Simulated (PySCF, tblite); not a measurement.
# C5H15BBrN: geometry, infrared bands and NMR shifts

Wanted: the infrared bands and NMR shifts of C5H15BBrN (`CCC[B@@H-](Br)[NH+](C)C`), by calculation.

The runs use tblite 0.8.0 and PySCF 2.14.0, with density-fitted response routines of our own; the level of theory stands in each step. All values are computed, except where a source is named. Atoms are numbered from 0 throughout.

### 1 Starting geometry

23 atoms, charge 0, multiplicity 1; geometry from: force field or distance geometry start.

Bonds of the start (Å): C0–C1 1.51, C1–C2 1.51, C2–B3 1.57, B3–Br4 1.98, B3–N5 1.52, N5–C6 1.44, N5–C7 1.44, C0–H8 1.09, C0–H9 1.12, C0–H10 1.12, C1–H11 1.11, C1–H12 1.10, C2–H13 1.12, C2–H14 1.12, B3–H15 1.21, N5–H16 1.05, C6–H17 1.11, C6–H18 1.11, C6–H19 1.13, C7–H20 1.10, C7–H21 1.10, C7–H22 1.11.

### 2 Optimising the geometry with GFN2-xTB

The job: settings as JSON, then the geometry in Å.

```
{"job": {"kind": "relax", "xc": "GFN2-xTB", "basis": "xTB"}, "charge": 0, "multiplicity": 1}
C     -3.383500     0.212900    -0.112900
C     -2.144900    -0.645500    -0.023100
C     -0.964300     0.260300    -0.265700
B      0.383000    -0.537900    -0.197000
Br     0.755800    -1.425100    -1.925800
N      1.523400     0.385600     0.189500
C      2.464200     0.485800    -0.893300
C      2.133400    -0.115700     1.396200
H     -4.285900    -0.390700    -0.224600
H     -3.389900     0.891200     0.772800
H     -3.244900     0.833800    -1.031500
H     -2.043200    -1.091500     0.990600
H     -2.172200    -1.480300    -0.744600
H     -1.131000     0.729300    -1.264400
H     -1.000600     1.043800     0.539700
H      0.278700    -1.364100     0.683000
H      1.089800     1.313000     0.416000
H      1.957900     0.744100    -1.851100
H      3.102700    -0.420400    -0.974500
H      3.179000     1.311200    -0.603800
H      2.965800     0.550300     1.684400
H      2.523500    -1.127600     1.219600
H      1.398500    -0.135600     2.230400
```

The run is started by

```sh
> OMP_NUM_THREADS=1 python probes_run.py task.json out
```

One launch serves the whole session: the jobs run in the order shown.

The program printed:

```text
step      E/eV     max force
  0    -724.06740    2.793
  1    -724.34260    1.114
  2    -724.48357    1.194
  3    -724.58973    0.843
  4    -724.66223    0.500
  5    -724.70210    0.434
  6    -724.73836    0.415
  7    -724.77089    0.511
  8    -724.79916    0.392
  9    -724.82227    0.344
 10    -724.84035    0.294
 11    -724.85575    0.290
 12    -724.87000    0.289
 13    -724.88242    0.253
 14    -724.89252    0.290
 15    -724.89990    0.232
 16    -724.90450    0.136
 17    -724.90699    0.093
 18    -724.90853    0.072
 19    -724.90985    0.100
 20    -724.91117    0.097
 21    -724.91270    0.090
 22    -724.91451    0.091
 23    -724.91649    0.116
 24    -724.91833    0.131
 25    -724.91987    0.090
 26    -724.92117    0.079
 27    -724.92239    0.064
 28    -724.92350    0.082
 29    -724.92438    0.067
 30    -724.92513    0.071
 31    -724.92592    0.079
 32    -724.92688    0.095
 33    -724.92794    0.095
 34    -724.92902    0.070
 35    -724.93013    0.074
 36    -724.93128    0.076
 37    -724.93231    0.089
 38    -724.93308    0.056
 39    -724.93371    0.054
 40    -724.93437    0.067
 41    -724.93512    0.081
 42    -724.93583    0.069
 43    -724.93637    0.040
 44    -724.93677    0.043
 45    -724.93716    0.056
 46    -724.93757    0.061
 47    -724.93797    0.045
 48    -724.93838    0.041
 49    -724.93882    0.054
 50    -724.93931    0.053
 51    -724.93982    0.053
 52    -724.94030    0.053
 53    -724.94073    0.055
 54    -724.94114    0.050
 55    -724.94149    0.036
 56    -724.94176    0.036
 57    -724.94198    0.032
 58    -724.94222    0.037
 59    -724.94259    0.042
 60    -724.94314    0.059
 61    -724.94391    0.067
 62    -724.94481    0.061
 63    -724.94581    0.065
 64    -724.94708    0.077
 65    -724.94885    0.092
 66    -724.95092    0.110
 67    -724.95278    0.097
 68    -724.95490    0.087
 69    -724.95691    0.122
 70    -724.95885    0.095
 71    -724.96099    0.144
 72    -724.96310    0.095
 73    -724.96389    0.153
 74    -724.96554    0.111
 75    -724.96641    0.070
 76    -724.96738    0.068
 77    -724.97002    0.070
 78    -724.97103    0.075
 79    -724.97186    0.068
 80    -724.97281    0.063
 81    -724.97389    0.056
 82    -724.97449    0.059
 83    -724.97518    0.053
 84    -724.97606    0.056
 85    -724.97732    0.073
 86    -724.97869    0.075
 87    -724.98021    0.080
 88    -724.98155    0.085
 89    -724.98274    0.089
 90    -724.98454    0.093
 91    -724.98759    0.099
 92    -724.99036    0.170
 93    -724.99348    0.121
 94    -724.99628    0.116
 95    -724.99830    0.130
 96    -725.00017    0.214
 97    -725.00352    0.145
 98    -725.00787    0.086
 99    -725.01121    0.115
100    -725.01482    0.116
101    -725.01791    0.106
102    -725.02087    0.100
103    -725.02375    0.104
104    -725.02675    0.120
105    -725.02981    0.135
106    -725.03283    0.135
107    -725.03620    0.129
108    -725.03988    0.104
109    -725.04495    0.155
110    -725.04730    0.103
111    -725.05007    0.162
112    -725.05268    0.097
113    -725.05482    0.074
114    -725.05608    0.064
115    -725.05734    0.056
116    -725.05821    0.057
117    -725.05901    0.048
118    -725.05954    0.048
119    -725.05986    0.034
120    -725.06013    0.044
121    -725.06044    0.044
122    -725.06081    0.041
123    -725.06115    0.033
124    -725.06150    0.035
125    -725.06188    0.039
126    -725.06235    0.043
127    -725.06295    0.047
128    -725.06375    0.051
129    -725.06482    0.058
130    -725.06605    0.098
131    -725.06753    0.090
132    -725.06916    0.102
133    -725.07147    0.093
134    -725.07353    0.080
135    -725.07568    0.091
136    -725.07701    0.089
137    -725.07805    0.105
138    -725.07943    0.091
139    -725.08089    0.069
140    -725.08239    0.078
141    -725.08314    0.064
142    -725.08382    0.047
143    -725.08435    0.041
144    -725.08482    0.046
145    -725.08513    0.043
146    -725.08543    0.043
147    -725.08581    0.045
148    -725.08625    0.041
149    -725.08690    0.048
150    -725.08750    0.059
151    -725.08817    0.061
152    -725.08906    0.057
153    -725.09031    0.073
154    -725.09159    0.080
155    -725.09243    0.062
156    -725.09295    0.065
157    -725.09358    0.049
158    -725.09435    0.054
159    -725.09504    0.059
160    -725.09556    0.059
161    -725.09602    0.053
162    -725.09646    0.041
163    -725.09684    0.036
164    -725.09708    0.034
165    -725.09728    0.032
166    -725.09746    0.031
167    -725.09763    0.024
168    -725.09775    0.023
169    -725.09786    0.023
170    -725.09796    0.020
171    -725.09805    0.019
172    -725.09812    0.018
173    -725.09820    0.016
174    -725.09827    0.017
175    -725.09833    0.016
176    -725.09837    0.015
177    -725.09840    0.009
```

The steps of the relaxation: (not every step is listed)

```tsv
step	energy from step 0 (eV)	largest force (eV/Å)
0	0.0000	2.7931
1	-0.2752	1.1142
2	-0.4162	1.1944
3	-0.5223	0.8431
4	-0.5948	0.5005
5	-0.6347	0.4337
6	-0.6710	0.4152
7	-0.7035	0.5106
8	-0.7318	0.3918
24	-0.8509	0.1306
40	-0.8670	0.0669
56	-0.8744	0.0361
72	-0.8957	0.0949
88	-0.9141	0.0852
104	-0.9593	0.1196
120	-0.9927	0.0445
136	-1.0096	0.0893
152	-1.0217	0.0569
168	-1.0303	0.0225
172	-1.0307	0.0178
173	-1.0308	0.0158
174	-1.0309	0.0170
175	-1.0309	0.0158
176	-1.0310	0.0153
177	-1.0310	0.0095
```

Close pairs (by a distance rule), those that changed most:

```tsv
bond	before (Å)	after (Å)	change (Å)
B3–N5	1.517	1.654	+0.137
C2–B3	1.568	1.621	+0.053
C6–H19	1.130	1.091	-0.038
N5–H16	1.049	1.019	-0.029
C0–H10	1.117	1.089	-0.029
N5–C6	1.438	1.466	+0.028
C6–H17	1.114	1.087	-0.027
C0–H9	1.116	1.089	-0.026
```

The next job starts from the end point, and lists it.

### 3 Infrared spectrum with GFN2-xTB

The job: settings as JSON, then the geometry in Å.

```
{"job": {"kind": "ir", "xc": "GFN2-xTB", "basis": "xTB"}, "charge": 0, "multiplicity": 1}
C     -3.453036     0.239570    -0.623240
C     -2.276778    -0.575253    -0.099613
C     -0.955746     0.199994    -0.162682
B      0.292540    -0.673404     0.390945
Br     0.816783    -2.120134    -0.876690
N      1.619434     0.306340     0.516441
C      2.026661     0.935861    -0.742889
C      2.759984    -0.380365     1.130120
H     -4.372227    -0.340793    -0.575073
H     -3.586410     1.144260    -0.031498
H     -3.285952     0.529168    -1.659508
H     -2.471230    -0.871424     0.934462
H     -2.185405    -1.489056    -0.691904
H     -0.814377     0.510214    -1.203877
H     -1.075218     1.119854     0.425753
H      0.128775    -1.121504     1.482092
H      1.305831     1.038118     1.152752
H      1.203974     1.517774    -1.151009
H      2.293680     0.157865    -1.457508
H      2.886836     1.590194    -0.590964
H      3.596803     0.304509     1.277183
H      3.074951    -1.194021     0.477319
H      2.465373    -0.800782     2.089467
```

The program printed:

```text
mode    cm-1     km/mol
  1      60.5      2.62
  2      69.0      0.32
  3      82.1      0.84
  4     125.9      0.85
  5     166.2      3.04
  6     224.2      0.17
  7     228.2      1.27
  8     239.8      0.21
  9     247.7      0.53
 10     273.4      0.71
 11     285.6      0.70
 12     415.7      4.24
 13     434.0      0.53
 14     447.8      1.14
 15     569.2      4.40
 16     637.8     84.58
 17     777.5     13.32
 18     865.5      0.80
 19     916.0     10.56
 20     956.5     61.62
 21     968.0      1.48
 22    1006.5     11.17
 23    1022.2     82.21
 24    1033.2     75.39
 25    1056.3     14.63
 26    1065.0     11.77
 27    1089.5     10.45
 28    1113.4     40.53
 29    1131.1    101.83
 30    1169.3     20.61
 31    1212.7      1.50
 32    1242.4      5.46
 33    1249.1     10.81
 34    1278.9      3.50
 35    1303.6      6.06
 36    1339.5     21.51
 37    1367.0      2.93
 38    1411.6      7.73
 39    1416.8      0.64
 40    1425.6     18.27
 41    1467.0      1.63
 42    1469.9      1.28
 43    1477.8     11.94
 44    1484.4     39.41
 45    1498.9      0.81
 46    1508.2      1.39
 47    1508.8      1.95
 48    1512.1      0.22
 49    2466.1    129.29
 50    2893.3     93.62
 51    2935.3     36.45
 52    2961.8     57.17
 53    2976.6     38.90
 54    2995.8      8.91
 55    2998.2     59.51
 56    3013.8     72.08
 57    3020.1     55.72
 58    3028.1     38.30
 59    3029.4      0.51
 60    3032.0      8.55
 61    3046.3      6.86
 62    3056.2      4.86
 63    3307.8      3.43
```

Which atoms move in the most intense modes:

```tsv
cm⁻¹	km/mol	atoms
638	84.6	B3 65 %, N5 14 %
956	61.6	C6 24 %, N5 21 %, C7 21 %, H17 13 %
1022	82.2	H15 49 %, H16 12 %
1033	75.4	H15 20 %, B3 12 %, H13 12 %
1131	101.8	H15 30 %, C2 18 %, C1 13 %
2466	129.3	H15 93 %
2893	93.6	H14 86 %
3014	72.1	H9 78 %, H10 10 %
```

### 4 Nuclear shieldings: PBE0/pcSseg-1

Same as in step 3 but for these lines:

```diff
@@ -1,2 +1,2 @@
-{"job": {"kind": "ir", "xc": "GFN2-xTB", "basis": "xTB"}, "charge": 0, "multiplicity": 1}
+{"job": {"kind": "nmr", "xc": "PBE0", "basis": "pcSseg-1"}, "charge": 0, "multiplicity": 1}
 C     -3.453036     0.239570    -0.623240
```

With the program's defaults for keys left out, this is: GIAO PBE0/pcSseg-1 NMR shielding, non-relativistic, gas phase.

The program printed:

```text
coarse grid: 80616 points
cycle   1  E = -2852.3518879071  dE = -6.063e-01  |g| = 8.134e-01  |ddm| = 4.070e+00
cycle   2  E = -2852.3489941199  dE =  2.894e-03  |g| = 6.032e-01  |ddm| = 1.092e+00
cycle   3  E = -2852.4183639351  dE = -6.937e-02  |g| = 1.822e-01  |ddm| = 6.611e-01
cycle   4  E = -2852.4261429605  dE = -7.779e-03  |g| = 3.268e-02  |ddm| = 1.771e-01
cycle   5  E = -2852.4263309678  dE = -1.880e-04  |g| = 1.087e-02  |ddm| = 3.040e-02
cycle   6  E = -2852.4263571006  dE = -2.613e-05  |g| = 1.863e-03  |ddm| = 1.032e-02
cycle   7  E = -2852.4263578684  dE = -7.678e-07  |g| = 8.496e-04  |ddm| = 3.001e-03
final grid: 171896 points
cycle   8  E = -2852.4263884436  dE = -7.685e-10  |g| = 1.108e-03  |ddm| = 3.067e-03
cycle   9  E = -2852.4263882235  dE =  2.200e-07  |g| = 1.481e-03  |ddm| = 2.355e-03
cycle  10  E = -2852.4263887170  dE = -4.935e-07  |g| = 9.465e-05  |ddm| = 1.373e-03
cycle  11  E = -2852.4263887190  dE = -2.005e-09  |g| = 9.667e-06  |ddm| = 7.679e-05
cycle  12  E = -2852.4263887191  dE = -1.546e-11  |g| = 4.802e-06  |ddm| = 1.369e-05
converged SCF energy = -2852.4263887191

GIAO shielding tensors (ppm)
atom      isotropic    diamagn.    paramagn.     s11        s22        s33       span
  0 C      165.808     244.978     -79.171    152.075    157.612    187.736     35.660
  1 C      161.681     246.205     -84.524    152.009    161.237    171.799     19.790
  2 C      153.228     255.254    -102.026    137.732    152.872    169.079     31.347
  3 B      101.825     187.864     -86.039     88.492    103.008    113.974     25.482
  4 Br    2787.804    3127.258    -339.455   2654.170   2728.208   2981.034    326.864
  5 N      203.778     322.129    -118.351    186.849    201.936    222.550     35.701
  6 C      150.917     247.875     -96.959    127.044    140.114    185.592     58.548
  7 C      144.539     243.594     -99.054    113.350    134.286    185.982     72.632
  8 H       30.363      26.684       3.679     25.460     27.418     38.211     12.751
  9 H       30.811      29.223       1.589     26.589     28.995     36.850     10.261
 10 H       30.771      29.286       1.484     26.550     29.481     36.281      9.730
 11 H       30.383      31.854      -1.472     24.750     30.709     35.689     10.940
 12 H       30.029      31.961      -1.932     23.194     32.465     34.427     11.233
 13 H       31.209      36.380      -5.171     27.556     32.799     33.272      5.716
 14 H       31.511      36.498      -4.987     26.633     32.162     35.738      9.105
 15 H       28.441      33.401      -4.960     25.413     28.287     31.623      6.209
 16 H       29.178      35.281      -6.103     23.017     25.487     39.029     16.012
 17 H       29.002      32.258      -3.255     22.863     29.156     34.989     12.126
 18 H       28.093      31.017      -2.924     21.872     30.333     32.075     10.203
 19 H       29.879      29.353       0.527     25.085     27.340     37.213     12.128
 20 H       29.617      27.120       2.497     24.746     26.985     37.121     12.375
 21 H       28.014      28.847      -0.833     21.740     29.908     32.394     10.654
 22 H       29.010      28.438       0.572     24.212     26.550     36.268     12.056
```

Run time: 3 min. Hardware: 1 thread of AMD EPYC, shared host; peak memory 1.1 GiB.

The references, computed at this level on geometries of the same kind, shield at (ppm): 1H TMS 31.72, 13C TMS 186.9, 15N NH3 267.7, 11B BF3·OEt2 100.1, 79Br HBr 2622. Their shielding less the atom's gives the shift. The references are single molecules in the gas phase, so shifts against H2O, NH3, PH3, H3PO4 or CFCl3 are not on the usual liquid scales and can be off by tens of ppm. Atoms listed in one row are averaged.

```tsv
atoms	environment	σ (ppm)	δ (ppm)	δ scaled to CDCl3
C7	methyl carbon bonded to N	144.5	42.4	39.5
C6	methyl carbon bonded to N	150.9	36.0	33.2
C2	sp3 CH2 bonded to B	153.2	33.7	31.0
C1	sp3 CH2	161.7	25.2	22.7
C0	methyl carbon	165.8	21.1	18.7
H15	hydrogen on a boron bonded to C, Br, N	28.44	3.28	–
H20, H21, H22	hydrogen on a methyl carbon bonded to N	28.88	2.84	2.78
H17, H18, H19	hydrogen on a methyl carbon bonded to N	28.99	2.73	2.67
H16	hydrogen on a donor nitrogen of a Lewis adduct	29.18	2.54	–
H12	hydrogen on an sp3 CH2	30.03	1.69	1.70
H11	hydrogen on an sp3 CH2	30.38	1.33	1.36
H8, H9, H10	hydrogen on a methyl carbon	30.65	1.07	1.11
H13	hydrogen on an sp3 CH2 bonded to B	31.21	0.51	0.58
H14	hydrogen on an sp3 CH2 bonded to B	31.51	0.21	0.30
B3	boron bonded to C, Br, N, H	101.8	-1.8	–
Br4	bromine bonded to B	2788	-166	–
N5	donor nitrogen of a Lewis adduct	203.8	64.0	–
```

The scaled column applies a straight-line fit of computed shieldings to shifts measured in CDCl3, with any fitted terms for Cl, Br or S neighbours (root-mean-square error 0.16 ppm for H, 1.9 ppm for C).

The run also stored atomic charges by several schemes (e):

```tsv
atoms	Mulliken	IAO	Hirshfeld	ESP fit
C0	-0.25	-0.41	-0.12	-0.49
C1	-0.28	-0.23	-0.07	0.27
C2	-0.46	-0.38	-0.16	-0.12
B3	0.33	-0.10	0.03	-0.28
Br4	-0.39	-0.22	-0.15	-0.23
N5	-0.53	-0.14	0.00	-0.06
C6	-0.13	-0.32	-0.05	-0.25
C7	-0.12	-0.31	-0.05	-0.34
```

Mayer bond orders: C0–C1 1.06, C1–C2 1.06, C2–B3 0.94, B3–Br4 0.87, B3–N5 0.56, N5–C6 0.93, N5–C7 0.93.

Orbitals, density, ELF and potential are computed afterwards from the orbital file.

Frontier orbitals at PBE0/pcSseg-1, with the share of their density that lies nearest to each atom:

```tsv
orbital	energy (eV)	lies on
HOMO	-6.76	Br4 69 %; H15 8 %; C2 8 %
LUMO	0.54	H16 38 %; H19, H20 about 11 % each; N5 8 %
```

ELF in a plane through or near 9 of the atoms.

Ten even steps from ' ' (0.00) to '@' (1.00):
```
                                                        
                                                        
                                                        
                        --**--                          
              ::++::  --@@@@%%    ..==::                
            ..++@@%%  **@@@@@@    %%@@%%..              
            ..++%%%%  ++@@@@@@    @@@@@@..              
            ::==++**  --##%%**....%%@@%%....##%%--      
        ..**##++==++**##--::******++..**++##@@@@%%      
        ::@@@@%%==%%==@@##==@@==++%%==@@==##@@@@@@      
        ..%%@@**::**--##++++%%--..##++####..@@@@**      
          ::::    ==@@**....==++++--..==--====--..      
              ++%%##::**==  ::%%%%::  ==%%##::          
            **@@@@@@==@@@@::  **##..  --%%##::          
            %%@@@@@@**@@@@**  ::::    ..====            
            --@@@@**::@@@@++                            
              ::--..  ++##..                            
                                                        
                                                        
                                                        
```
The map spans 14.0 Å across and 9.2 Å up, centred on the molecule. Atoms in the plane (x, y in Å): C0 (3.5, -0.3), C1 (2.3, 0.6), C2 (1.0, -0.2), N5 (-1.7, -0.1), C7 (-2.9, 0.8), H8 (4.4, 0.3), H15 (-0.3, 1.8), H17 (-1.0, -2.0), H19 (-2.8, -1.9).

On the surface of density 0.002 e/bohr³ the electrostatic potential runs from -1.35 V near Br4 to 2.39 V near H16.

### 5 Summary of results

```
                                                              quantity                                                     value
                             strongest single infrared mode (GFN2-xTB)                                     2466 cm⁻¹, 129 km/mol
                                          zero-point energy (GFN2-xTB)                                            126.7 kcal/mol
                                13C shifts against TMS (PBE0/pcSseg-1)                          42.4, 36.0, 33.7, 25.2, 21.1 ppm
1H shifts against TMS (PBE0/pcSseg-1, means over atoms taken as alike)  3.28, 2.84, 2.73, 2.54, 1.69, 1.33, 1.07, 0.51, 0.21 ppm
                           11B shifts against BF3·OEt2 (PBE0/pcSseg-1)                                                  -1.8 ppm
                               79Br shifts against HBr (PBE0/pcSseg-1)                                                  -166 ppm
                                15N shifts against NH3 (PBE0/pcSseg-1)                                                  64.0 ppm
                                 surface potential, least and greatest                                        -1.35 V and 2.39 V
```

What this shows: The optimisation took 177 steps and gained 1.031 eV; among the close pairs (by a distance rule), B3–N5 changed most, from 1.517 to 1.654 Å. All 63 modes are real, so the xTB geometry is a minimum. The strongest single mode, at 2466 cm⁻¹, moves mainly H15. Unscaled tight-binding wavenumbers are off by several per cent, some by more. Its intensities can rank the bands wrongly. At PBE0/pcSseg-1: Shielding is most anisotropic at Br4 (span 327 ppm, paramagnetic term -339 ppm). Spin-orbit coupling is left out, which matters for shieldings and couplings at and beside the heavy atoms.
